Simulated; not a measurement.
# Ge5Au: one candidate of a structure search, part 3 of 3

Where does this trial cell of Ge5Au go when cell and atoms are let free?

DFT PBE, scalar-relativistic, plane waves, PAW. Earlier steps stand in the parts before.

## Step 4: Variant: ecutrho_ratio 9, xc revpbe

Contents of input.yaml:

```yaml
crystal:
  lattice:
    - [4.7920678871, 0.0, 0.0]
    - [-2.3960339436, 4.1500525269, 0.0]
    - [0.0, 0.0, 5.8397396013]
  atoms:
    - { symbol: Ge, position: [0.0, 0.0, 0.0] }
    - { symbol: Ge, position: [0.3333333333, 0.6666666667, 0.2593538376] }
    - { symbol: Ge, position: [0.3333333333, 0.6666666667, 0.7406461624] }
    - { symbol: Ge, position: [0.6666666667, 0.3333333333, 0.2593538376] }
    - { symbol: Ge, position: [0.6666666667, 0.3333333333, 0.7406461624] }
    - { symbol: Au, position: [0.0, 0.0, 0.5] }
basis:
  ecutwfc: 420
  ecutrho_ratio: 9
kpoints:
  mp_grid: { grid: [9, 9, 6] }
hamiltonian:
  xc: revpbe
scf:
  occupations: { method: gaussian, width: 0.1 }
output:
  forces: true
  eigenvalues: true
  stress: true
```

Launch:

```
> dft run input.yaml --threads 1 --pin off --max-ram 2048MiB --backend cpu --events-out ev --progress --plain --runs-dir out
```

Standard output (excerpt; [...] marks lines left out):

```text
Warning: RAYON_NUM_THREADS=1 ignored (pool sized by the plan → 1); use --threads N
[...]
Pseudopotentials: kind: paw
Pseudopotential: Ge, paw, valence charge 14, recommended cutoff 420 eV (normal), Ge.paw
Pseudopotential: Au, paw, valence charge 19, recommended cutoff 420 eV (normal), Au.paw
Functional definition: revPBE
[...]
Crystal: 6 atoms, lattice volume = 116.137 Å³
[...]
  atom   3  Ge     0.00000000     0.00000000     0.01853302
  atom   4  Ge    -0.00000000    -0.00000000    -0.01853302
  atom   5  Ge    -0.00000000    -0.00000000     0.01853302
  atom   6  Au     0.00000000     0.00000000     0.00000000
[...]
--- Stress (GPa, compression-positive) ---
        1.334823       0.000000       0.000000
        0.000000       1.334823       0.000000
        0.000000       0.000000       1.380625
  P = ⅓ Tr σ = 1.3501 GPa (13.501 kbar)
--- Band table (eV; the first three rows and the last of 48) ---
[...]
```

It took 19 s on 1 thread of Arm Neoverse V1, shared host; peak memory 0.6 GiB.

| run | ending | energy change | pressure (GPa) | gap (eV) | force (eV/Å) | cycles | time |
| --- | --- | --- | --- | --- | --- | --- | --- |
| step 3 | converged | - | 0.0 | 0.00 | 0.00 | - | 1.9 min |
| variant | converged | not comparable | 1.4 | 0.00 | 0.02 | 7 | 19 s |

Total energies don't compare across a change of functional; the pressure goes from 0.0 to 1.4 GPa. The numerical grids changed too.

## Step 5: Outcome

This closing draws on all 3 parts.

```
                              quantity                                                                       value
symmetry at the end (tolerance 0.05 Å)                                                space group P6/mmm (No. 191)
                     conventional cell  a = 4.792 Å, b = 4.792 Å, c = 5.840 Å, α = 90.00°, β = 90.00°, γ = 120.00°
                                volume                                                               19.36 Å³/atom
              energy over the elements                                                               +0.31 eV/atom
                       gap on the mesh                                                                none (metal)
```

**Reading.** The space group P6/mmm (No. 191) is kept, at nearly the size of the first guess. The formation energy is positive, so the separate elements lie lower. No finished test with a distortion of lower symmetry is shown, so the end may be a saddle point. Spin-orbit coupling is left out for Au.
